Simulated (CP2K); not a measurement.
# B2F4 (diboron tetrafluoride): a chain of runs

Wanted: energy and gradient (r2SCAN/SVP-MOLOPT-PBE-ae), then energy and gradient (r2SCAN/TZVPP-MOLOPT-PBE-ae), then energy and forces, then energy and gradient (r2SCAN/QZVPP-MOLOPT-PBE-ae), then energy and forces of B2F4 (diboron tetrafluoride). 

The calculation is run with CP2K 2026.2.

1 further run of the same task is left out (set aside as unsound or not needed).

### Step 1. Starting point

B2F4: 6 atoms, total charge 0, spin state singlet. SMILES: `FB(F)B(F)F`. One bond was lengthened or shortened from a relaxed shape.

Bond lengths: F1–B2 1.316 Å, B2–F3 1.316 Å, B2–B4 1.718 Å, B4–F5 1.579 Å, B4–F6 1.316 Å. Angles: F1–B2–F3 112.3°, F1–B2–B4 123.8°, F3–B2–B4 123.8°, B2–B4–F5 123.8°, B2–B4–F6 123.8°, F5–B4–F6 112.3°.

### Step 2. Energy and gradient at r2SCAN/SVP-MOLOPT-PBE-ae (run 1)

run.inp reads:

```
&global
  project run
  run_type ENERGY_FORCE
  print_level MEDIUM
&end
&force_eval
  method Quickstep
  &dft
    basis_set_file_name BASIS_MOLOPT_UZH
    potential_file_name POTENTIAL
    charge 0
    multiplicity 1
    # Quickstep
    &qs
      method GAPW
      eps_default 1.0E-10
    &end
    # real-space grids
    &mgrid
      cutoff 280
      rel_cutoff 50
      ngrids 4
    &end
    # isolated system
    &poisson
      periodic NONE
      poisson_solver MULTIPOLE
    &end
    &scf
      scf_guess ATOMIC
      eps_scf 1.0E-06
      max_scf 150
      added_mos 5
      &diagonalization
        algorithm STANDARD
      &end
      &mixing
        method DIRECT_P_MIXING
        alpha 0.4
      &end
    &end
    # exchange and correlation
    &xc
      &xc_functional
        &mgga_x_r2scan
        &end
        &mgga_c_r2scan
        &end
      &end
    &end
    &print
      &moments
        periodic F
        reference COM
        max_moment 1
      &end
      &mo ON
        energies T
        occupation_numbers T
        ndigits 6
        &each
          qs_scf 0
        &end
        add_last NUMERIC
      &end
      &hirshfeld OFF
      &end
    &end
  &end
  &subsys
    # vacuum box
    &cell
      abc [angstrom] 9.8 12 11.7
      periodic NONE
    &end
    &coord
      F      0.870448    -0.731274     1.857729
      B      0.384368    -0.713014     0.634839
      F      0.389778    -1.904534     0.076739
      B     -0.188832     0.706026    -0.146061
      F     -0.775350     0.727110    -1.612260
      F     -0.191622     1.898126     0.410889
    &end
    &topology
      &center_coordinates
      &end
    &end
    &kind F
      basis_set SVP-MOLOPT-PBE-ae
      potential ALL
    &end
    &kind B
      basis_set SVP-MOLOPT-PBE-ae
      potential ALL
    &end
  &end
  # extra output
  &print
    &forces ON
    &end
  &end
&end
```

Run with:

```
$ OMP_NUM_THREADS=2 cp2k.psmp -i run.inp > run.out 2>&1
```

The log of the run:

```text
CP2K| version string:                                       CP2K version 2026.2
[...]
 GLOBAL| Method name                                                        CP2K
[...]
 GLOBAL| Run type                                                   ENERGY_FORCE
[...]
 DFT| Spin restricted Kohn-Sham (RKS) calculation                            RKS
 DFT| Multiplicity                                                             1
[...]
 DFT| Charge                                                                   0
[...]
 FUNCTIONAL| MGGA_X_R2SCAN:
[...]
 FUNCTIONAL| MGGA_C_R2SCAN:
[...]
 QS| Method:                                                                GAPW
[...]
 QS| Density cutoff [a.u.]:                                                140.0
[...]
 QS| Relative density cutoff [a.u.]:                                        25.0
[...]
                             - Atoms:                                          6
[...]
                             - Spherical basis functions:                     84
[...]
 Number of electrons:                                                         46
[...]
     1 P_Mix/Diag. 0.40E+00    1.0     1.34041055      -448.5459329295 -4.49E+02
[...]
    13 DIIS/Diag.  0.11E-05    1.1     0.00000052      -448.2253635882 -2.70E-10
  *** SCF run converged in    13 steps ***
[...]
  Overlap energy of the core charge distribution:               0.00001769967876
  Self energy of the core charge distribution:               -450.75823435680661
  Core Hamiltonian energy:                                    -31.49482075757614
  Hartree energy:                                              68.59536507963605
  Exchange-correlation energy:                                -21.17171699136457
[...]
 ENERGY| Total FORCE_EVAL ( QS ) energy [hartree]           -448.225363588082075
[...]
```

Run time: 17 s. Hardware: 2 threads of Arm Neoverse V1, shared host; peak memory 0.77 GiB.

### Step 3. Energy and forces at r2SCAN/TZVPP-MOLOPT-PBE-ae (run 2)

gas.inp reads:

```
&GLOBAL
  PROJECT_NAME gas
  RUN_TYPE ENERGY_FORCE
  PRINT_LEVEL MEDIUM
&END GLOBAL

&FORCE_EVAL
  METHOD QUICKSTEP
  &DFT
    BASIS_SET_FILE_NAME BASIS_MOLOPT_UZH
    POTENTIAL_FILE_NAME POTENTIAL
    CHARGE 0
    MULTIPLICITY 1
    ! Quickstep
    &QS
      METHOD GAPW
      EPS_DEFAULT 1.0E-10
    &END QS
    ! real-space grids
    &MGRID
      CUTOFF 280
      REL_CUTOFF 50
      NGRIDS 4
    &END MGRID
    ! cluster boundary conditions
    &POISSON
      PERIODIC NONE
      POISSON_SOLVER MULTIPOLE
    &END POISSON
    &SCF
      SCF_GUESS ATOMIC
      EPS_SCF 1.0E-06
      MAX_SCF 150
      ADDED_MOS 5
      &DIAGONALIZATION
        ALGORITHM STANDARD
      &END DIAGONALIZATION
      &MIXING
        METHOD DIRECT_P_MIXING
        ALPHA 0.4
      &END MIXING
    &END SCF
    &XC
      &XC_FUNCTIONAL
        &MGGA_X_R2SCAN
        &END MGGA_X_R2SCAN
        &MGGA_C_R2SCAN
        &END MGGA_C_R2SCAN
      &END XC_FUNCTIONAL
    &END XC
    &PRINT
      &MOMENTS
        PERIODIC F
        REFERENCE COM
        MAX_MOMENT 1
      &END MOMENTS
      &MO ON
        ENERGIES T
        OCCUPATION_NUMBERS T
        NDIGITS 6
        &EACH
          QS_SCF 0
        &END EACH
        ADD_LAST NUMERIC
      &END MO
      &HIRSHFELD OFF
      &END HIRSHFELD
    &END PRINT
  &END DFT
  ! structure
  &SUBSYS
    &CELL
      ABC [angstrom] 9.7 12 11.4
      PERIODIC NONE
    &END CELL
    &COORD
      F      0.772690    -0.727760     1.613350
      B      0.286610    -0.709500     0.390460
      F      0.292020    -1.901020    -0.167640
      B     -0.286590     0.709540    -0.390440
      F     -0.775350     0.727110    -1.612260
      F     -0.289380     1.901640     0.166510
    &END COORD
    &TOPOLOGY
      &CENTER_COORDINATES
      &END CENTER_COORDINATES
    &END TOPOLOGY
    &KIND F
      BASIS_SET TZVPP-MOLOPT-PBE-ae
      POTENTIAL ALL
    &END KIND
    &KIND B
      BASIS_SET TZVPP-MOLOPT-PBE-ae
      POTENTIAL ALL
    &END KIND
  &END SUBSYS
  ! extra output
  &PRINT
    &FORCES ON
    &END FORCES
  &END PRINT
&END FORCE_EVAL
```

Run with:

```
$ OMP_NUM_THREADS=2 cp2k.psmp -i gas.inp > gas.out 2>&1
```

The log of the run:

```text
CP2K| version string:                                       CP2K version 2026.2
[...]
 GLOBAL| Method name                                                        CP2K
[...]
 GLOBAL| Run type                                                   ENERGY_FORCE
[...]
 DFT| Spin restricted Kohn-Sham (RKS) calculation                            RKS
 DFT| Multiplicity                                                             1
[...]
 DFT| Charge                                                                   0
[...]
 FUNCTIONAL| MGGA_X_R2SCAN:
[...]
 FUNCTIONAL| MGGA_C_R2SCAN:
[...]
 QS| Method:                                                                GAPW
[...]
 QS| Density cutoff [a.u.]:                                                140.0
[...]
 QS| Relative density cutoff [a.u.]:                                        25.0
[...]
                             - Atoms:                                          6
[...]
                             - Spherical basis functions:                    186
[...]
 Number of electrons:                                                         46
[...]
     1 P_Mix/Diag. 0.40E+00    1.3     0.53894311      -449.6990967382 -4.50E+02
[...]
    11 DIIS/Diag.  0.25E-05    1.4     0.00000057      -449.1262958091 -6.09E-08
  *** SCF run converged in    11 steps ***
[...]
  Overlap energy of the core charge distribution:               0.00002324779845
  Self energy of the core charge distribution:               -450.75823435680661
  Core Hamiltonian energy:                                    -30.90709939912274
  Hartree energy:                                              62.37501292842878
  Exchange-correlation energy:                                -17.56107985358000
[...]
 ENERGY| Total FORCE_EVAL ( QS ) energy [hartree]           -449.126295809078897
[...]
```

Run time: 19 s. Hardware: 2 threads of Arm Neoverse V1, shared host; peak memory 0.79 GiB.

Runs 3 to 4 aren't shown in full; the table further down has their settings and results.

### Step 4. Energy and gradient at r2SCAN/QZVPP-MOLOPT-PBE-ae (run 5)

mol.inp reads:

```
&GLOBAL
   PROJECT mol
   RUN_TYPE ENERGY_FORCE
   PRINT_LEVEL MEDIUM
&END GLOBAL

&FORCE_EVAL
   METHOD Quickstep
   &DFT
      BASIS_SET_FILE_NAME BASIS_MOLOPT_UZH
      POTENTIAL_FILE_NAME POTENTIAL
      CHARGE 0
      MULTIPLICITY 1
      &QS
         METHOD GAPW
         EPS_DEFAULT 1.0E-10
      &END QS
      &MGRID
         CUTOFF 280
         REL_CUTOFF 50
         NGRIDS 4
      &END MGRID
      &POISSON
         PERIODIC NONE
         POISSON_SOLVER MULTIPOLE
      &END POISSON
      &SCF
         SCF_GUESS ATOMIC
         EPS_SCF 1.0E-06
         MAX_SCF 150
         ADDED_MOS 5
         &DIAGONALIZATION
            ALGORITHM STANDARD
         &END DIAGONALIZATION
         &MIXING
            METHOD DIRECT_P_MIXING
            ALPHA 0.4
         &END MIXING
      &END SCF
      &XC
         &XC_FUNCTIONAL
            &MGGA_X_R2SCAN
            &END MGGA_X_R2SCAN
            &MGGA_C_R2SCAN
            &END MGGA_C_R2SCAN
         &END XC_FUNCTIONAL
      &END XC
      &PRINT
         &MOMENTS
            PERIODIC F
            REFERENCE COM
            MAX_MOMENT 1
         &END MOMENTS
         &MO ON
            ENERGIES T
            OCCUPATION_NUMBERS T
            NDIGITS 6
            &EACH
               QS_SCF 0
            &END EACH
            ADD_LAST NUMERIC
         &END MO
         &HIRSHFELD OFF
         &END HIRSHFELD
      &END PRINT
   &END DFT
   &SUBSYS
      &CELL
         ABC [angstrom] 9.8 12 11.7
         PERIODIC NONE
      &END CELL
      &COORD
         F      0.870448    -0.731274     1.857729
         B      0.384368    -0.713014     0.634839
         F      0.389778    -1.904534     0.076739
         B     -0.188832     0.706026    -0.146061
         F     -0.775350     0.727110    -1.612260
         F     -0.191622     1.898126     0.410889
      &END COORD
      &TOPOLOGY
         &CENTER_COORDINATES
         &END CENTER_COORDINATES
      &END TOPOLOGY
      &KIND F
         BASIS_SET QZVPP-MOLOPT-PBE-ae
         POTENTIAL ALL
      &END KIND
      &KIND B
         BASIS_SET QZVPP-MOLOPT-PBE-ae
         POTENTIAL ALL
      &END KIND
   &END SUBSYS
   &PRINT
      &FORCES ON
      &END FORCES
   &END PRINT
&END FORCE_EVAL
```

Run with:

```
$ OMP_NUM_THREADS=2 cp2k.psmp -i mol.inp > mol.out 2>&1
```

The log of the run:

```text
CP2K| version string:                                       CP2K version 2026.2
[...]
 GLOBAL| Method name                                                        CP2K
[...]
 GLOBAL| Run type                                                   ENERGY_FORCE
[...]
 DFT| Spin restricted Kohn-Sham (RKS) calculation                            RKS
 DFT| Multiplicity                                                             1
[...]
 DFT| Charge                                                                   0
[...]
 FUNCTIONAL| MGGA_X_R2SCAN:
[...]
 FUNCTIONAL| MGGA_C_R2SCAN:
[...]
 QS| Method:                                                                GAPW
[...]
 QS| Density cutoff [a.u.]:                                                140.0
[...]
 QS| Relative density cutoff [a.u.]:                                        25.0
[...]
                             - Atoms:                                          6
[...]
                             - Spherical basis functions:                    342
[...]
 Number of electrons:                                                         46
[...]
     1 P_Mix/Diag. 0.40E+00    2.0     0.95933534      -449.6993095555 -4.50E+02
[...]
    14 DIIS/Diag.  0.12E-05    2.3     0.00000033      -449.2822119820 -4.38E-11
  *** SCF run converged in    14 steps ***
[...]
  Overlap energy of the core charge distribution:               0.00001769967876
  Self energy of the core charge distribution:               -450.75823435680661
  Core Hamiltonian energy:                                    -31.54937104592672
  Hartree energy:                                              60.03253213645944
  Exchange-correlation energy:                                -16.50931447018166
[...]
 ENERGY| Total FORCE_EVAL ( QS ) energy [hartree]           -449.282211982559943
[...]
```

Run time: 36 s. Hardware: 2 threads of Arm Neoverse V1, shared host; peak memory 0.82 GiB.

### Step 5. The series

| run | level | cell | partner | energy (Eh) | dipole moment (D) | HOMO energy (eV) | LUMO energy (eV) | wall time |
| --- | --- | --- | --- | --- | --- | --- | --- | --- |
| 1 | r2SCAN/SVP-MOLOPT-PBE-ae | (9.8, 12, 11.7) | bond moved | -448.225364 | 1.34 | -9.73 | -4.02 | 17 s |
| 2 | r2SCAN/TZVPP-MOLOPT-PBE-ae | (9.7, 12, 11.4) | base | -449.126296 | 0.00 | -9.32 | -3.01 | 19 s |
| 3 | r2SCAN/TZVPP-MOLOPT-PBE-ae | (9.8, 12, 11.7) | bond moved | -449.092884 | 1.35 | -9.57 | -3.71 | 23 s |
| 4 | r2SCAN/QZVPP-MOLOPT-PBE-ae | (9.7, 12, 11.4) | base | -449.314889 | 0.00 | -9.10 | -3.14 | 34 s |
| 5 | r2SCAN/QZVPP-MOLOPT-PBE-ae | (9.8, 12, 11.7) | bond moved | -449.282212 | 1.30 | -9.36 | -3.76 | 36 s |

### Step 6. Summary of results

```
                                                                                     quantity          value
                                              run 5, r2SCAN/QZVPP-MOLOPT-PBE-ae: total energy  -449.28221 Eh
                                             run 5, r2SCAN/QZVPP-MOLOPT-PBE-ae: dipole moment         1.30 D
                                               run 5, r2SCAN/QZVPP-MOLOPT-PBE-ae: HOMO energy       -9.36 eV
                                               run 5, r2SCAN/QZVPP-MOLOPT-PBE-ae: LUMO energy       -3.76 eV
                                             run 5, r2SCAN/QZVPP-MOLOPT-PBE-ae: HOMO–LUMO gap        5.59 eV
                                  run 5, r2SCAN/QZVPP-MOLOPT-PBE-ae: largest force on an atom     5.316 eV/Å
energy change with the B4–F5 bond stretched from 1.316 to 1.579 Å, r2SCAN/TZVPP-MOLOPT-PBE-ae       0.909 eV
energy change with the B4–F5 bond stretched from 1.316 to 1.579 Å, r2SCAN/QZVPP-MOLOPT-PBE-ae       0.889 eV
```

What this shows: At r2SCAN/TZVPP-MOLOPT-PBE-ae: with the B4–F5 bond stretched from 1.316 to 1.579 Å the energy rises by 0.91 eV (87.7 kJ/mol). The first shape isn't relaxed at this level, so the change isn't measured from a minimum. At r2SCAN/QZVPP-MOLOPT-PBE-ae: with the B4–F5 bond stretched from 1.316 to 1.579 Å the energy rises by 0.89 eV (85.8 kJ/mol). Over runs 1, 3, 5 the dipole moment (its size) runs from 1.30 D (r2SCAN/QZVPP-MOLOPT-PBE-ae) to 1.35 D (r2SCAN/TZVPP-MOLOPT-PBE-ae). Over runs 1, 3, 5 the HOMO–LUMO gap runs from 5.59 eV (r2SCAN/QZVPP-MOLOPT-PBE-ae) to 5.86 eV (r2SCAN/TZVPP-MOLOPT-PBE-ae). All runs together took 2.1 min, the longest 36 s.
